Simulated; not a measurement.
# CsHf3Cd: further runs on a relaxed guess

This session takes a relaxed cell of CsHf3Cd and sets out to see whether it has a gap, which orbitals make up the states near it and how charge is shared.

Computed with an electronic-structure code (DFT PBE, scalar-relativistic, plane waves, PAW, unless a step's input says otherwise).

1 further run of the same task is left out (it didn't finish). Runs told in other sessions of the task aren't counted.

## 1. Starting point

Symmetry: P6_3/mmc, No. 194, hexagonal system. The conventional cell has a = 7.505 Å, b = 7.505 Å, c = 5.820 Å, α = 90.00°, β = 90.00°, γ = 120.00°. Cs (site symmetry -3m) is surrounded by 2 Cs at 2.91 Å and 6 Hf at 3.11 Å. Around Hf (site symmetry mm2) lie 2 Hf at 2.74 Å and 2 Cs at 3.11 Å and 2 Cd at 3.31 Å. Around Cd (site symmetry -6m2) lie 12 Hf at 3.31 to 3.80 Å.

Coordinates:

```
CELL_PARAMETERS angstrom
7.50523 0.00000 0.00000
-3.75261 6.49972 0.00000
0.00000 0.00000 5.81955
ATOMIC_POSITIONS crystal
Cs 0.00000 0.00000 0.00000
Cs 0.00000 0.00000 0.50000
Hf 0.21179 0.42357 0.25000
Hf 0.78821 0.21179 0.75000
Hf 0.57643 0.78821 0.25000
Hf 0.78821 0.57643 0.75000
Hf 0.21179 0.78821 0.25000
Hf 0.42357 0.21179 0.75000
Cd 0.33333 0.66667 0.75000
Cd 0.66667 0.33333 0.25000
```

It is the end of an earlier relaxation with the same method, from a database cell with other species swapped in; it needn't be the stable form of this composition. At a tolerance of 0.05 Å it has space group P6_3/mmc (No. 194); it has 28.39 Å³/atom, an uncorrected energy of +1.45 eV/atom over the elements.

## 2. Bands, states and charges

The input, input.yaml:

```yaml
crystal:
  lattice:
    - [7.5052276327, 0.0, 0.0]
    - [-3.7526138163, 6.4997177911, 0.0]
    - [0.0, 0.0, 5.8195516019]
  atoms:
    - { symbol: Cs, position: [0.0, 0.0, 0.0] }
    - { symbol: Cs, position: [0.0, 0.0, 0.5] }
    - { symbol: Hf, position: [0.2117857295, 0.423571459, 0.25] }
    - { symbol: Hf, position: [0.7882142705, 0.2117857295, 0.75] }
    - { symbol: Hf, position: [0.576428541, 0.7882142705, 0.25] }
    - { symbol: Hf, position: [0.7882142705, 0.576428541, 0.75] }
    - { symbol: Hf, position: [0.2117857295, 0.7882142705, 0.25] }
    - { symbol: Hf, position: [0.423571459, 0.2117857295, 0.75] }
    - { symbol: Cd, position: [0.3333333333, 0.6666666667, 0.75] }
    - { symbol: Cd, position: [0.6666666667, 0.3333333333, 0.25] }
basis:
  ecutwfc: 420
kpoints:
  mp_grid: { grid: [6, 6, 6] }
  band_path:
    path:
      - [[0.0, 0.0, 0.0], [0.5, 0.0, 0.0], [0.33333333, 0.33333333, 0.0], [0.0, 0.0, 0.0], [0.0, 0.0, 0.5], [0.5, 0.0, 0.5], [0.33333333, 0.33333333, 0.5], [0.0, 0.0, 0.5]]
      - [[0.5, 0.0, 0.5], [0.5, 0.0, 0.0]]
      - [[0.33333333, 0.33333333, 0.5], [0.33333333, 0.33333333, 0.0]]
    npoints: 14
hamiltonian:
  xc: pbe
scf:
  occupations: { method: gaussian, width: 0.1 }
  n_extra_bands: 25
output:
  forces: true
  stress: true
  eigenvalues: true
  populations: true
  dos: { projected: true, de: 0.02, nscf_kmesh: { grid: [8, 8, 8] } }
  bader: true
  write_density: true
  write_potential: true
  elf: true
  volumetric_format: npy
```

Command:

```
$ dft run input.yaml --threads 1 --pin off --max-ram 2560MiB --backend cpu --events-out ev --progress --plain --runs-dir out
```

The program printed:

```text
Warning: RAYON_NUM_THREADS=1 ignored (pool sized by the plan → 1); use --threads N
scf.n_extra_bands = 25 over 107 filled bands (N_el = 214.0): the run solves 132 bands
Engine: dft, x86_64-unknown-linux-gnu
Pseudopotentials: kind: paw
Pseudopotential: Cs, paw, valence charge 9, recommended cutoff 420 eV (normal), Cs.paw
Pseudopotential: Hf, paw, valence charge 26, recommended cutoff 420 eV (normal), Hf.paw
Pseudopotential: Cd, paw, valence charge 20, recommended cutoff 420 eV (normal), Cd.paw
Functional definition: PBE
  parameter kappa = 0.804
  parameter beta = 0.06672455060314922
  exchange = pbe_x(kappa = kappa, mu = beta*pi^2/3)
  correlation = pbe_c(beta = beta)
Crystal: 10 atoms, lattice volume = 283.889 Å³
Basis set: ecut = 420 eV, 5551 PW (Γ), exchange–correlation on 108×108×80 points (8 copies of the dense FFT grid, shifted against one another)
Bands: 132, of which v1, the nominal top of the filled ones, is band 107 counted from 1 (106 counted from 0)
Symmetry: 24 space group operations
Space group: P63/mmc (ITA 194), of the structure as read, at distance tolerance 6.6e-5 Å
k-points: 28 of 216
Non-local potential: Cs, projectors of the file, l = 0: 3, l = 1: 2, l = 2: 2, l = 3: 2
Non-local potential: Hf, projectors of the file, l = 0: 3, l = 1: 2, l = 2: 2, l = 3: 3
Non-local potential: Cd, projectors of the file, l = 0: 3, l = 1: 2, l = 2: 2, l = 3: 1
PAW form: soft (Blöchl's): semilocal exchange-correlation on the pseudo side does not see the compensation charge
PAW one-centre angular grid: Cs, 194 points (default); XC on 64 Gauss nodes
PAW one-centre angular grid: Hf, 590 points (default); XC on 64 Gauss nodes
PAW one-centre angular grid: Cd, 590 points (default); XC on 64 Gauss nodes
Initial density: superposition of atomic densities (neutral atoms: chi_scale 0, normalization atom), corrected by the library's trained network
Initial wavefunctions: pseudopotential atomic-orbital guess
Functional: x = pbe(κ = 0.804, μ = 0.2195149727645171), c = pbe(β = 0.06672455060314922)
SCF iter   1: F=—  HF=-122164.105726 eV  |F-HF|=—  |Δ(HF+E_count)|=         —  Δρ=8.20e-3  dr2=1.91e-1  ethr=1.77e-3  ⟨swp⟩=5.8  Hψ=13245  notcnv=0  defer=18
preconditioner: auto → Kerker (q_TF=auto, 2.603 Å⁻¹)  [metal: Δε(μ)=0.017 eV  Ē_g=11.937 eV  σ=0.100 eV  W_gap=0.09  n_scr=82 (ndim 8)  ℏωp=27.0 eV  f_vac=0.000  D(μ)=9.38/eV (n_scr^D=70)]
SCF iter   2: F=—  HF=-122164.087419 eV  |F-HF|=—  |Δ(HF+E_count)|=   1.83e-2  Δρ=5.04e-3  dr2=9.81e-2  ethr=8.90e-5  ⟨swp⟩=1.1  Hψ=4260  notcnv=0  defer=34
SCF iter   3: F=—  HF=-122164.082903 eV  |F-HF|=—  |Δ(HF+E_count)|=   4.52e-3  Δρ=1.13e-3  dr2=6.37e-3  ethr=4.58e-5  ⟨swp⟩=2.0  Hψ=4614  notcnv=0  defer=34
SCF iter   4: F=—  HF=-122164.080589 eV  |F-HF|=—  |Δ(HF+E_count)|=   2.31e-3  Δρ=7.45e-4  dr2=2.99e-3  ethr=2.98e-6  ⟨swp⟩=2.0  Hψ=6275  notcnv=0  defer=210
SCF iter   5: F=—  HF=-122164.080222 eV  |F-HF|=—  |Δ(HF+E_count)|=   3.66e-4  Δρ=3.62e-4  dr2=5.89e-4  ethr=1.40e-6  ⟨swp⟩=2.0  Hψ=5270  notcnv=0  defer=210
SCF iter   6: F=—  HF=-122164.080104 eV  |F-HF|=—  |Δ(HF+E_count)|=   1.19e-4  Δρ=1.22e-4  dr2=7.48e-5  ethr=2.75e-7  ⟨swp⟩=2.0  Hψ=5334  notcnv=0  defer=210
SCF iter   7: F=—  HF=-122164.079954 eV  |F-HF|=—  |Δ(HF+E_count)|=   1.50e-4  Δρ=3.19e-5  dr2=6.77e-6  ethr=3.50e-8  ⟨swp⟩=2.0  Hψ=5550  notcnv=0  defer=280
SCF iter   8: F=—  HF=-122164.079952 eV  |F-HF|=—  |Δ(HF+E_count)|=   1.81e-6  Δρ=1.11e-5  dr2=5.27e-7  ethr=3.16e-9  ⟨swp⟩=2.0  Hψ=5336  notcnv=0  defer=280
SCF iter   9: F=—  HF=-122164.079952 eV  |F-HF|=—  |Δ(HF+E_count)|=   5.44e-8  Δρ=6.17e-6  dr2=1.54e-7  ethr=4.67e-11  ⟨swp⟩=13.8  Hψ=28428  notcnv=0
SCF iter  10: F=-122164.079952 eV  HF=-122164.079952 eV  |F-HF|=6.23e-9  |Δ(HF+E_count)|=   3.57e-8  Δρ=1.31e-6  dr2=7.85e-9  ethr=4.67e-11  ⟨swp⟩=7.9  Hψ=21974  notcnv=0
SCF 1 converged in 10 iterations: F = -122164.079952 eV  dr2 = 7.85e-9
NSCF: frozen V_eff on 129 k-points
NSCF: frozen V_eff on 50 k-points
SCF converged after 10 iterations
Free energy (F): -122164.079952 eV
Harris-Foulkes:  -122164.079952 eV  (|F-HF|=6.23e-9)
Internal energy: -122164.032696 eV  (E = F + TS)
E sigma→0 (E₀):  -122164.056324 eV
Entropy (-TS):   -0.047256 eV (-4.726 meV/atom)
Fermi energy:    13.673321 eV
--- Per-component energies (eV) ---
  E_band       = -1566.313157
  E_kinetic    = 3849.994169
  E_local      = -46457.259110  (includes V_loc(G=0)·N_el)
  E_nonlocal   = -7340.880323
  E_hartree    = 21628.677189
  E_xc         = -2501.775214
  E_vxc        = -2292.948103  (∫ρ·V_xc dr)
  E_paw        = -59862.739966  (= ΣΔE_a)
  E_vpaw       = 7417.425145  (= ΣTr[D̂ρ^β])
  E_aug_tail   = 0.000016  (compensation charges beyond the density's cutoff)
  E_ewald      = -31480.049457
  E_smearing   = -0.047256  (= −TS)
  E_closure    = 0.000000  (closes the sum)
  Σ components = -122164.079952   (vs F -122164.079952, Δ=0.00e0)
--- Forces (eV/Å), atoms counted from 1 ---
  atom   1  Cs     0.00000000    -0.00000000     0.00000000
  atom   2  Cs     0.00000000    -0.00000000     0.00000000
  atom   3  Hf    -0.00000000    -0.00025410     0.00000000
  atom   4  Hf     0.00022006    -0.00012705     0.00000000
  atom   5  Hf     0.00022006     0.00012705     0.00000000
  atom   6  Hf     0.00000000     0.00025410     0.00000000
  atom   7  Hf    -0.00022006     0.00012705     0.00000000
  atom   8  Hf    -0.00022006    -0.00012705     0.00000000
  atom   9  Cd     0.00000000    -0.00000000     0.00000000
  atom  10  Cd     0.00000000     0.00000000     0.00000000
  max |Σ_I F_I| component: 1.16e-17 eV/Å
--- Stress (GPa, compression-positive) ---
        0.006252       0.000000       0.000000
        0.000000       0.006252       0.000000
        0.000000       0.000000      -0.000726
  P = ⅓ Tr σ = 0.0039 GPa (0.039 kbar)
--- Band table (eV; the first three rows and the last of 28) ---
  k-point 0: bands = ["-88.4568", "-88.4568", "-49.5107", "-49.5107", "-49.5107", "-49.5107", "-49.4890", "-49.4890", "-48.6965", "-48.6952", "-48.6071", "-48.6071", "-48.6065", "-48.6065", "-17.8830", "-17.8573", "-17.5285", "-17.5285", "-17.5262", "-17.5262", "-17.4688", "-17.4300", "-17.3245", "-17.3245", "-17.3082", "-17.3082", "-17.0555", "-17.0353", "-16.8941", "-16.8941", "-16.8921", "-16.8921", "-10.3365", "-8.7887", "0.1839", "1.3366", "1.3391", "1.3408", "1.3408", "1.3414", "1.3414", "1.3425", "1.3429", "1.3459", "1.3459", "1.3472", "1.3472", "1.3499", "1.3556", "1.3560", "1.3560", "1.3563", "1.3566", "1.3579", "1.3579", "1.3585", "1.3632", "1.3632", "1.3644", "1.3678", "1.3678", "1.3949", "1.3949", "1.3963", "1.3963", "1.4015", "1.4015", "1.4023", "1.4023", "1.4035", "1.4087", "1.4172", "1.4172", "1.4221", "1.4221", "1.4482", "1.4494", "2.5395", "2.5395", "3.9398", "3.9398", "5.6224", "5.6388", "5.6602", "5.6602", "5.6921", "5.6921", "5.6989", "5.6989", "5.7121", "5.7121", "6.9836", "7.9132", "10.0121", "11.6314", "11.6314", "11.9049", "12.0555", "12.0555", "12.0620", "12.2924", "12.5156", "12.5727", "12.5727", "13.1142", "13.1142", "13.8172", "13.8172", "13.9312", "14.4024", "14.4516", "14.4516", "14.5568", "15.0268", "15.0268", "15.1392", "15.3592", "15.3592", "15.4535", "16.1829", "16.1829", "16.2055", "16.2195", "16.2195", "16.8058", "17.5886", "17.5886", "17.8101", "17.8226", "17.8226", "17.8628", "17.9862"]
  k-point 1: bands = ["-88.4568", "-88.4568", "-49.5107", "-49.5107", "-49.5107", "-49.5107", "-49.4890", "-49.4890", "-48.6964", "-48.6953", "-48.6070", "-48.6070", "-48.6065", "-48.6065", "-17.8813", "-17.8591", "-17.5286", "-17.5286", "-17.5266", "-17.5266", "-17.4663", "-17.4327", "-17.3231", "-17.3231", "-17.3090", "-17.3090", "-17.0541", "-17.0367", "-16.8940", "-16.8940", "-16.8923", "-16.8923", "-10.2561", "-8.9271", "0.5414", "1.3366", "1.3390", "1.3407", "1.3407", "1.3412", "1.3412", "1.3428", "1.3433", "1.3461", "1.3461", "1.3472", "1.3472", "1.3496", "1.3553", "1.3561", "1.3561", "1.3561", "1.3564", "1.3578", "1.3578", "1.3584", "1.3633", "1.3633", "1.3672", "1.3672", "1.3712", "1.3950", "1.3950", "1.3962", "1.3962", "1.4015", "1.4015", "1.4022", "1.4022", "1.4039", "1.4083", "1.4178", "1.4178", "1.4219", "1.4219", "1.4483", "1.4493", "2.6152", "2.6152", "3.8203", "3.8203", "5.6234", "5.6386", "5.6556", "5.6556", "5.6848", "5.6848", "5.7013", "5.7013", "5.7144", "5.7144", "6.2692", "8.0725", "10.0574", "11.3577", "11.7315", "11.7315", "11.9196", "12.2250", "12.2250", "12.4156", "12.6824", "12.6824", "12.7827", "12.9879", "12.9879", "13.6056", "13.8660", "13.8660", "14.4274", "14.4586", "14.4586", "14.8895", "15.1383", "15.1383", "15.2463", "15.2463", "15.4870", "15.5185", "16.1293", "16.2087", "16.2087", "16.3014", "16.3014", "16.6573", "17.5429", "17.5429", "17.7582", "17.7582", "17.8330", "17.8536", "17.8536"]
  k-point 2: bands = ["-88.4568", "-88.4568", "-49.5107", "-49.5107", "-49.5107", "-49.5107", "-49.4890", "-49.4890", "-48.6961", "-48.6955", "-48.6069", "-48.6069", "-48.6066", "-48.6066", "-17.8766", "-17.8637", "-17.5286", "-17.5286", "-17.5275", "-17.5275", "-17.4594", "-17.4401", "-17.3196", "-17.3196", "-17.3115", "-17.3115", "-17.0504", "-17.0404", "-16.8937", "-16.8937", "-16.8927", "-16.8927", "-10.0242", "-9.2693", "1.2886", "1.3364", "1.3391", "1.3407", "1.3407", "1.3409", "1.3409", "1.3433", "1.3440", "1.3465", "1.3465", "1.3471", "1.3471", "1.3484", "1.3548", "1.3553", "1.3565", "1.3565", "1.3568", "1.3575", "1.3575", "1.3579", "1.3638", "1.3638", "1.3659", "1.3659", "1.3953", "1.3953", "1.3959", "1.3959", "1.4016", "1.4016", "1.4020", "1.4020", "1.4049", "1.4075", "1.4191", "1.4191", "1.4213", "1.4213", "1.4485", "1.4491", "1.6299", "2.8318", "2.8318", "3.5192", "3.5192", "4.7159", "5.6271", "5.6402", "5.6504", "5.6504", "5.6689", "5.6689", "5.7067", "5.7067", "5.7157", "5.7157", "8.5194", "9.9263", "10.8112", "11.4200", "11.9912", "11.9912", "12.6076", "12.6076", "12.6894", "12.6894", "12.8697", "12.8970", "12.8970", "12.9894", "13.3796", "14.0728", "14.0728", "14.2923", "14.5532", "14.5532", "14.9512", "14.9512", "15.1012", "15.4062", "15.4062", "15.4886", "15.5876", "15.9492", "15.9656", "15.9656", "16.4744", "16.4744", "16.6076", "16.9479", "16.9479", "17.1041", "17.1041", "17.5889", "17.5889", "17.6553"]
  k-point 27: bands = ["-88.4568", "-88.4568", "-49.5107", "-49.5107", "-49.5107", "-49.5107", "-49.4890", "-49.4890", "-48.6957", "-48.6957", "-48.6068", "-48.6068", "-48.6068", "-48.6068", "-17.8600", "-17.8600", "-17.5278", "-17.5278", "-17.5273", "-17.5273", "-17.4471", "-17.4471", "-17.3187", "-17.3187", "-17.3169", "-17.3169", "-17.0458", "-17.0458", "-16.9044", "-16.9044", "-16.8947", "-16.8947", "-9.6656", "-9.6656", "1.3368", "1.3368", "1.3407", "1.3407", "1.3410", "1.3410", "1.3413", "1.3413", "1.3465", "1.3465", "1.3468", "1.3468", "1.3479", "1.3479", "1.3491", "1.3491", "1.3571", "1.3571", "1.3573", "1.3573", "1.3575", "1.3575", "1.3680", "1.3680", "1.3680", "1.3680", "1.3946", "1.3946", "1.3947", "1.3947", "1.4000", "1.4000", "1.4020", "1.4020", "1.4053", "1.4053", "1.4188", "1.4188", "1.4194", "1.4194", "1.4467", "1.4467", "3.0678", "3.0678", "3.1188", "3.1188", "3.1598", "3.1598", "5.6417", "5.6417", "5.6548", "5.6548", "5.6602", "5.6602", "5.7045", "5.7045", "5.7121", "5.7121", "9.9471", "9.9471", "10.2886", "10.2886", "11.7795", "11.7795", "12.1985", "12.1985", "12.6219", "12.6219", "13.1496", "13.1496", "13.5462", "13.5462", "13.6159", "13.6159", "14.1042", "14.1042", "14.1060", "14.1060", "14.6804", "14.6804", "15.2543", "15.2543", "15.3849", "15.3849", "15.4619", "15.4619", "16.5004", "16.5004", "16.5638", "16.5638", "16.7153", "16.7153", "17.1849", "17.1849", "17.2703", "17.2703", "18.1248", "18.1248"]
--- Löwdin populations: 10 sites ---
  site symbol       q [e]
     0     Cs      8.0632
     1     Cs      8.0632
     2     Hf     26.2983
     3     Hf     26.2983
     4     Hf     26.2983
     5     Hf     26.2983
     6     Hf     26.2983
     7     Hf     26.2983
     8     Cd     19.0122
     9     Cd     19.0122
  spilling = 0.009624 (of n_electrons = 214.000000)
--- Bader charges: 10 sites ---
  site symbol  charge [e]  shift [e]
     0     Cs     -0.2761     0.0000
     1     Cs     -0.2760     0.0000
     2     Hf      0.2210     0.0000
     3     Hf      0.2210     0.0000
     4     Hf      0.2210     0.0000
     5     Hf      0.2210     0.0000
     6     Hf      0.2210     0.0000
     7     Hf      0.2210     0.0000
     8     Cd     -0.3871     0.0000
     9     Cd     -0.3870     0.0000
  estimated error of the sums over rays = 7.3e-4 e
```

It took 2.8 min on 1 thread of Intel Xeon 6975P-C (Granite Rapids), shared host; peak memory 1.7 GiB.

Per atom:

```
atom  Löwdin electrons  Bader charge (e)  Bader volume (Å³)
 Cs1              8.06             -0.28               28.7
 Cs2              8.06             -0.28               28.7
 Hf3             26.30             +0.22               27.9
 Hf4             26.30             +0.22               27.9
 Hf5             26.30             +0.22               27.9
 Hf6             26.30             +0.22               27.9
 Hf7             26.30             +0.22               27.9
 Hf8             26.30             +0.22               27.9
 Cd9             19.01             -0.39               29.6
Cd10             19.01             -0.39               29.6
```

The Löwdin counts miss 2.06 of the 214 electrons, which the atomic orbitals do not span, so they are no charges.

From bands.tsv, the levels nearest the Fermi level at the path's corners, in eV from the Fermi level:

| point | band 104 | band 105 | band 106 | band 107 | band 108 | band 109 | band 110 | band 111 |
| --- | --- | --- | --- | --- | --- | --- | --- | --- |
| Γ | -1.10 | -0.56 | -0.56 | 0.14 | 0.14 | 0.26 | 0.73 | 0.78 |
| M | -0.62 | -0.55 | -0.47 | -0.30 | 0.02 | 0.16 | 0.52 | 0.57 |
| K | -0.50 | -0.32 | -0.24 | -0.24 | 0.16 | 0.28 | 0.28 | 0.33 |
| Γ | -1.10 | -0.56 | -0.56 | 0.14 | 0.14 | 0.26 | 0.73 | 0.78 |
| A | -0.77 | -0.59 | -0.59 | 0.03 | 0.03 | 0.80 | 0.80 | 0.80 |
| L | -0.46 | -0.37 | -0.37 | -0.07 | -0.07 | 0.25 | 0.25 | 0.52 |
| H | -0.52 | -0.13 | -0.13 | -0.06 | -0.06 | 0.43 | 0.43 | 0.43 |
| A | -0.77 | -0.59 | -0.59 | 0.03 | 0.03 | 0.80 | 0.80 | 0.80 |
| L | -0.46 | -0.37 | -0.37 | -0.07 | -0.07 | 0.25 | 0.25 | 0.52 |
| M | -0.62 | -0.55 | -0.47 | -0.30 | 0.02 | 0.16 | 0.52 | 0.57 |
| H | -0.52 | -0.13 | -0.13 | -0.06 | -0.06 | 0.43 | 0.43 | 0.43 |
| K | -0.50 | -0.32 | -0.24 | -0.24 | 0.16 | 0.28 | 0.28 | 0.33 |

Counts of states by energy window (eV from the Fermi level), total and by projection:

```csv
from,to,total,Hf 6s,Hf 5d,Cd 5s
-8,-7,10.00,0.02,0.08,0.00
-7,-6,0.37,0.00,0.01,0.00
-6,-5,0.55,0.27,0.02,0.15
-5,-4,2.33,0.97,0.26,0.83
-4,-3,2.19,0.77,0.57,0.64
-3,-2,3.68,1.13,1.62,0.31
-2,-1,10.69,1.53,7.69,0.07
-1,0,10.61,0.78,8.56,0.09
0,1,11.42,0.47,8.89,0.10
1,2,10.43,0.90,7.08,0.24
2,3,11.38,0.79,8.05,0.32
```

The solved bands begin to run out at 3.7 eV, so nothing above is shown.

A further 174 or so states lie below the table's range.

Density in a lattice plane of the grid's cell (edges 7.51 and 7.51 Å, at 0.250 of the third edge), which holds Hf and Cd.

Values in e/Å³, 12 rows by 12 columns:
```
 0.21  0.16  0.38  1.79  0.95  0.20  0.20  1.06  1.71  0.34  0.16  0.21
 0.12  0.38  8.43 20.76  2.61  0.34  2.55 21.41  7.89  0.36  0.12  0.11
 0.14  1.79 20.76 12.18  0.70  0.61 11.14 21.75  2.03  0.14  0.07  0.07
 0.14  0.95  2.61  0.70  0.38  0.60  2.55  1.14  0.15  0.07  0.06  0.07
 0.10  0.20  0.34  0.61  0.60  0.33  0.20  0.10  0.08  0.08  0.08  0.08
 0.09  0.20  2.55 11.14  2.55  0.20  0.09  0.09  0.19  0.36  0.19  0.09
 0.10  1.06 21.41 21.75  1.14  0.10  0.09  0.43  5.10  4.84  0.40  0.09
 0.14  1.71  7.89  2.03  0.15  0.08  0.19  5.10 23.75  5.35  0.21  0.08
 0.14  0.34  0.36  0.14  0.07  0.08  0.36  4.84  5.35  0.45  0.08  0.07
 0.12  0.16  0.12  0.07  0.06  0.08  0.19  0.40  0.21  0.08  0.06  0.07
 0.21  0.21  0.11  0.07  0.07  0.08  0.09  0.09  0.08  0.07  0.07  0.11
 0.32  0.21  0.12  0.14  0.14  0.10  0.09  0.10  0.14  0.14  0.12  0.21
```
Columns run along the first of these edges and rows up along the second, over one cell in 12 and 12 even steps from the bottom left corner. Atoms in the plane (fractional): Hf at (0.21, 0.42), Hf at (0.58, 0.79), Hf at (0.21, 0.79), Cd at (0.67, 0.33).

ELF in the same plane.

Values, 12 rows by 12 columns:
```
0.15 0.15 0.23 0.53 0.32 0.21 0.21 0.33 0.52 0.22 0.15 0.15
0.15 0.23 0.76 0.84 0.55 0.31 0.55 0.83 0.76 0.23 0.15 0.10
0.23 0.53 0.84 0.78 0.31 0.28 0.81 0.83 0.53 0.23 0.19 0.19
0.15 0.32 0.55 0.31 0.53 0.28 0.55 0.34 0.16 0.32 0.28 0.32
0.17 0.21 0.31 0.28 0.28 0.32 0.21 0.18 0.27 0.23 0.23 0.28
0.33 0.21 0.55 0.81 0.55 0.21 0.33 0.23 0.17 0.20 0.17 0.23
0.17 0.33 0.83 0.83 0.34 0.18 0.23 0.21 0.49 0.48 0.21 0.23
0.15 0.52 0.76 0.53 0.16 0.27 0.17 0.49 0.88 0.49 0.18 0.28
0.23 0.22 0.23 0.23 0.32 0.23 0.20 0.48 0.49 0.22 0.23 0.32
0.15 0.15 0.15 0.19 0.28 0.23 0.17 0.21 0.18 0.23 0.28 0.18
0.15 0.15 0.10 0.19 0.32 0.28 0.23 0.23 0.28 0.32 0.18 0.10
0.20 0.15 0.15 0.23 0.15 0.17 0.33 0.17 0.15 0.23 0.15 0.15
```
Columns run along the first of these edges and rows up along the second, over one cell in 12 and 12 even steps from the bottom left corner. Atoms in the plane (fractional): Hf at (0.21, 0.42), Hf at (0.58, 0.79), Hf at (0.21, 0.79), Cd at (0.67, 0.33).

Both are smooth fields of the valence electrons: close to the nuclei they are not physical.

Outside the cores ELF peaks at 0.60 between the atoms, 1.8 Å from Hf.

(Continued in part 2 of 2.)
